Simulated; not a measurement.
**Cd2SeS: how the settings move a single-point run**

Aim: see which settings change the result for Cd2SeS, by how much, and at what cost. The cell is built on a prototype (ordering on rocksalt) and needn't be the phase found in nature.

Computed with an electronic-structure code (reference: DFT, PBE, plane waves, PAW, unless a step's input says otherwise).

1 further run of the same task is left out (it didn't finish).

### 1 The structure to begin with

It takes space group P4/mmm (No. 123, tetragonal). Conventional cell: a = 3.944 Å, b = 3.944 Å, c = 5.568 Å, α = 90.00°, β = 90.00°, γ = 90.00°. S (site symmetry 4/mmm) is surrounded by 6 Cd at 2.78 to 2.79 Å. Cd (site symmetry 4/mmm) has 2 S at 2.78 Å and 4 Se at 2.79 Å as nearest neighbours. Se (site symmetry 4/mmm) has 6 Cd at 2.78 to 2.79 Å as nearest neighbours. Cd (site symmetry 4/mmm) has 2 Se at 2.78 Å and 4 S at 2.79 Å as nearest neighbours.

Coordinates:

```
CELL_PARAMETERS angstrom
3.94390 0.00000 0.00000
0.00000 3.94390 0.00000
0.00000 0.00000 5.56775
ATOMIC_POSITIONS crystal
S 0.00000 0.00000 0.00000
Cd 0.00000 0.00000 0.50000
Se 0.50000 0.50000 0.50000
Cd 0.50000 0.50000 0.00000
```

### 2 Baseline

input.yaml reads:

```yaml
crystal:
  lattice:
    - [3.9439015908, 0.0, 0.0]
    - [0.0, 3.9439015908, 0.0]
    - [0.0, 0.0, 5.5677455844]
  atoms:
    - { symbol: S, position: [0.0, 0.0, 0.0] }
    - { symbol: Cd, position: [0.0, 0.0, 0.5] }
    - { symbol: Se, position: [0.5, 0.5, 0.5] }
    - { symbol: Cd, position: [0.5, 0.5, 0.0] }
kpoints:
  mp_grid: { grid: [4, 4, 4] }
hamiltonian:
  xc: pbe
scf:
  occupations: { method: fermi_dirac, width: 0.02 }
  n_extra_bands: 5
output:
  forces: true
  stress: true
  eigenvalues: true
```

Run with:

```bash
> dft run input.yaml --threads 4 --pin off --max-ram 3686MiB --backend cpu --events-out ev --progress --plain --runs-dir out
```

Excerpt of the output:

```text
[...]
Basis set: ecut = 420 eV, 1715 PW (Γ), exchange–correlation on 54×54×80 points (8 copies of the dense FFT grid, shifted against one another)
[...]
k-points: 18 of 64
[...]
SCF iter   1: F=—  HF=-22881.937328 eV  |F-HF|=—  |Δ(HF+E_count)|=         —  Δρ=1.48e-3  dr2=6.16e-3  ethr=1.77e-3  ⟨swp⟩=6.3  Hψ=2396  notcnv=0
preconditioner: auto → LDOS  [insulator: Δε(μ)=0.088 eV  Ē_g=11.328 eV  σ=0.020 eV  W_gap=0.76  n_scr=28 (ndim 8)  ℏωp=23.9 eV  f_vac=0.017  D(μ)=1.56/eV (n_scr^D=6)  ε∞_Penn≈5.5  β→1.0]
SCF iter   2: F=—  HF=-22881.937107 eV  |F-HF|=—  |Δ(HF+E_count)|=   2.21e-4  Δρ=7.34e-4  dr2=1.02e-3  ethr=9.93e-6  ⟨swp⟩=2.3  Hψ=1041  notcnv=0  defer=16
[...]
SCF iter   5: F=—  HF=-22881.937057 eV  |F-HF|=—  |Δ(HF+E_count)|=   8.63e-8  Δρ=1.46e-5  dr2=1.65e-7  ethr=3.23e-9  ⟨swp⟩=2.0  Hψ=1050  notcnv=0  defer=16
SCF iter   6: F=-22881.937057 eV  HF=-22881.937057 eV  |F-HF|=8.00e-10  |Δ(HF+E_count)|=   9.55e-8  Δρ=2.20e-6  dr2=3.70e-9  ethr=1.61e-10  ⟨swp⟩=7.0  Hψ=2685  notcnv=0
[...]
SCF converged after 6 iterations
Free energy (F): -22881.937057 eV
[...]
E sigma→0 (E₀):  -22881.935879 eV
[...]
Fermi energy:    10.254600 eV
[...]
  P = ⅓ Tr σ = 1.8172 GPa (18.172 kbar)
[...]
```

Wall time 2.2 s (4 threads of an x86-64 CPU, shared host); peak memory 0.43 GiB.

### 3 Variant: mp_grid.grid [5, 5, 5]

Edit input.yaml of step 2 so:

```diff
@@ -11,3 +11,3 @@
 kpoints:
-  mp_grid: { grid: [4, 4, 4] }
+  mp_grid: { grid: [5, 5, 5] }
 hamiltonian:
```

Run with:

```bash
> dft run input.yaml --threads 4 --pin off --max-ram 3686MiB --backend cpu --events-out ev --progress --plain --runs-dir out
```

The log of the run, shortened:

```text
Warning: RAYON_NUM_THREADS=4 ignored (pool sized by the plan → 4); use --threads N
scf.n_extra_bands = 5 over 31 filled bands (N_el = 62.0): the run solves 36 bands
[...]
Pseudopotentials: kind: paw
Pseudopotential: S, paw, valence charge 6, recommended cutoff 420 eV (normal), S.paw
Pseudopotential: Cd, paw, valence charge 20, recommended cutoff 420 eV (normal), Cd.paw
Pseudopotential: Se, paw, valence charge 16, recommended cutoff 420 eV (normal), Se.paw
Functional definition: PBE
[...]
Crystal: 4 atoms, lattice volume = 86.603 Å³
Basis set: ecut = 420 eV, 1715 PW (Γ), exchange–correlation on 54×54×80 points (8 copies of the dense FFT grid, shifted against one another)
Bands: 36, of which v1, the nominal top of the filled ones, is band 31 counted from 1 (30 counted from 0)
Symmetry: 16 space group operations
Space group: P4/mmm (ITA 123), of the structure as read, at distance tolerance 4.4e-5 Å
k-points: 18 of 125
[...]
SCF iter   1: F=—  HF=-22881.967506 eV  |F-HF|=—  |Δ(HF+E_count)|=         —  Δρ=1.13e-3  dr2=1.30e-3  ethr=1.77e-3  ⟨swp⟩=5.9  Hψ=2359  notcnv=0
[...]
SCF iter   6: F=-22881.968450 eV  HF=-22881.968450 eV  |F-HF|=1.16e-10  |Δ(HF+E_count)|=   9.11e-9  Δρ=1.41e-6  dr2=1.20e-9  ethr=4.62e-11  ⟨swp⟩=4.6  Hψ=2421  notcnv=0
[...]
SCF converged after 6 iterations
Free energy (F): -22881.968450 eV
[...]
E sigma→0 (E₀):  -22881.967814 eV
Entropy (-TS):   -0.001272 eV (-0.318 meV/atom)
Fermi energy:    10.285022 eV
[...]
--- Forces (eV/Å), atoms counted from 1 ---
  atom   1  S     -0.00000000     0.00000000     0.00000000
  atom   2  Cd     0.00000000     0.00000000     0.00000000
  atom   3  Se     0.00000000    -0.00000000    -0.00000000
  atom   4  Cd     0.00000000    -0.00000000    -0.00000000
[...]
--- Stress (GPa, compression-positive) ---
        1.893491       0.000000      -0.000000
        0.000000       1.893491       0.000000
       -0.000000       0.000000       1.606161
  P = ⅓ Tr σ = 1.7977 GPa (17.977 kbar)
--- Band table (eV; the first three rows and the last of 18) ---
[...]
```

It took 2.2 s on 4 threads of an x86-64 CPU, shared host; peak memory 0.44 GiB.

Changing the k-point mesh moves the energy by -7.8 meV/atom. Sampling errors of the energy have no fixed sign.

### 4 Changing settings: n_extra_bands 24

Edit input.yaml of step 2 so:

```diff
@@ -16,3 +16,3 @@
   occupations: { method: fermi_dirac, width: 0.02 }
-  n_extra_bands: 5
+  n_extra_bands: 24
 output:
```

Run with:

```bash
> dft run input.yaml --threads 4 --pin off --max-ram 3686MiB --backend cpu --events-out ev --progress --plain --runs-dir out
```

The log of the run, shortened:

```text
Warning: RAYON_NUM_THREADS=4 ignored (pool sized by the plan → 4); use --threads N
scf.n_extra_bands = 24 over 31 filled bands (N_el = 62.0): the run solves 55 bands
[...]
[... 5 set-up lines as earlier in the session ...]
[...]
Crystal: 4 atoms, lattice volume = 86.603 Å³
Basis set: ecut = 420 eV, 1715 PW (Γ), exchange–correlation on 54×54×80 points (8 copies of the dense FFT grid, shifted against one another)
Bands: 55, of which v1, the nominal top of the filled ones, is band 31 counted from 1 (30 counted from 0)
[... 2 set-up lines as earlier in the session ...]
k-points: 18 of 64
[...]
SCF iter   1: F=—  HF=-22881.937402 eV  |F-HF|=—  |Δ(HF+E_count)|=         —  Δρ=1.46e-3  dr2=5.98e-3  ethr=1.77e-3  ⟨swp⟩=5.8  Hψ=4155  notcnv=0  defer=166
[...]
SCF iter   6: F=-22881.937057 eV  HF=-22881.937057 eV  |F-HF|=2.06e-9  |Δ(HF+E_count)|=   1.16e-7  Δρ=2.88e-6  dr2=5.80e-9  ethr=1.61e-10  ⟨swp⟩=12.4  Hψ=5644  notcnv=0
[...]
SCF converged after 6 iterations
Free energy (F): -22881.937057 eV
[...]
E sigma→0 (E₀):  -22881.935879 eV
Entropy (-TS):   -0.002355 eV (-0.589 meV/atom)
Fermi energy:    10.254615 eV
[...]
--- Forces (eV/Å), atoms counted from 1 ---
  atom   1  S     -0.00000000     0.00000000     0.00000000
  atom   2  Cd     0.00000000     0.00000000     0.00000000
  atom   3  Se     0.00000000    -0.00000000    -0.00000000
  atom   4  Cd    -0.00000000    -0.00000000    -0.00000000
[...]
--- Stress (GPa, compression-positive) ---
        1.962455       0.000000      -0.000000
        0.000000       1.962455       0.000000
       -0.000000       0.000000       1.526646
  P = ⅓ Tr σ = 1.8172 GPa (18.172 kbar)
--- Band table (eV; the first three rows and the last of 18) ---
[...]
```

Run time: 2.5 s. Hardware: 4 threads of an x86-64 CPU, shared host; peak memory 0.47 GiB.

Energy and cycle count are those of the reference, so the change (band count) left the result and the number of cycles as they were.

### 5 Changing settings: occupations.method cold, occupations.width 0.5

Edit input.yaml of step 2 so:

```diff
@@ -15,3 +15,3 @@
 scf:
-  occupations: { method: fermi_dirac, width: 0.02 }
+  occupations: { method: cold, width: 0.5 }
   n_extra_bands: 5
```

Run with:

```bash
> dft run input.yaml --threads 4 --pin off --max-ram 3686MiB --backend cpu --events-out ev --progress --plain --runs-dir out
```

The log of the run, shortened:

```text
Warning: RAYON_NUM_THREADS=4 ignored (pool sized by the plan → 4); use --threads N
scf.n_extra_bands = 5 over 31 filled bands (N_el = 62.0): the run solves 36 bands
[...]
[... 5 set-up lines as earlier in the session ...]
[...]
Crystal: 4 atoms, lattice volume = 86.603 Å³
Basis set: ecut = 420 eV, 1715 PW (Γ), exchange–correlation on 54×54×80 points (8 copies of the dense FFT grid, shifted against one another)
Bands: 36, of which v1, the nominal top of the filled ones, is band 31 counted from 1 (30 counted from 0)
[... 2 set-up lines as earlier in the session ...]
[...]
SCF converged after 5 iterations
Stability not checked: this state was not tested for a lower state beside it, because cold or Methfessel-Paxton smearing, or corrected tetrahedra, fill the levels in a way that the test cannot read (fill_not_monotonic; see scf.lower_state_search)
Free energy (F): -22881.888439 eV
[...]
E sigma→0 (E₀):  -22881.919706 eV
Entropy (-TS):   0.093800 eV (23.450 meV/atom)
Fermi energy:    10.374866 eV
[...]
--- Forces (eV/Å), atoms counted from 1 ---
  atom   1  S     -0.00000000     0.00000000     0.00000000
  atom   2  Cd     0.00000000     0.00000000     0.00000000
  atom   3  Se     0.00000000    -0.00000000    -0.00000000
  atom   4  Cd     0.00000000    -0.00000000    -0.00000000
[...]
--- Stress (GPa, compression-positive) ---
        1.724569       0.000000      -0.000000
        0.000000       1.724569       0.000000
       -0.000000       0.000000       1.463594
  P = ⅓ Tr σ = 1.6376 GPa (16.376 kbar)
--- Band table (eV; the first three rows and the last of 18) ---
[...]
```

Wall time 1.9 s (4 threads of an x86-64 CPU, shared host); peak memory 0.44 GiB.

Changing the smearing moves the energy by +4.0 meV/atom (σ→0 values). Cost: 5 SCF cycles against 6.

### 6 Comparison

| run | ending | energy change | pressure (GPa) | gap (eV) | force (eV/Å) | cycles | time |
| --- | --- | --- | --- | --- | --- | --- | --- |
| reference | converged | 0 | 1.8 | 0.00 | 0.00 | 6 | 2.2 s |
| 1: mp_grid.grid [5, 5, 5] | converged | -7.8 meV/atom | 1.8 | 0.00 | 0.00 | 6 | 2.2 s |
| 2: n_extra_bands 24 | converged | 0.0 meV/atom | 1.8 | 0.00 | 0.00 | 6 | 2.5 s |
| 3: occupations.method cold, occupations.width 0.5 | converged | +4.0 meV/atom (σ→0) | 1.6 | 0.00 | 0.00 | 5 | 1.9 s |

Residual by cycle in the longest SCF loop of each run; runs are numbered as in the table. The quantity is the density residual dr2, in eV.

| cycle | reference | run 1 | run 2 | run 3 |
| --- | --- | --- | --- | --- |
| 1 | 0.00616 | 0.0013 | 0.00598 | 0.00638 |
| 2 | 0.00102 | 4.5e-4 | 0.00111 | 6.2e-5 |
| 3 | 7.7e-5 | 1.4e-5 | 9.6e-5 | 2.3e-5 |
| 4 | 2.0e-6 | 5.2e-7 | 2.7e-6 | 9.1e-7 |
| 5 | 1.7e-7 | 2.9e-8 | 3.0e-7 | 1.0e-8 |
| 6 | 3.7e-9 | 1.2e-9 | 5.8e-9 | - |

**Reading.** Semilocal functionals close small gaps, so the missing gap need not be the real solid's.
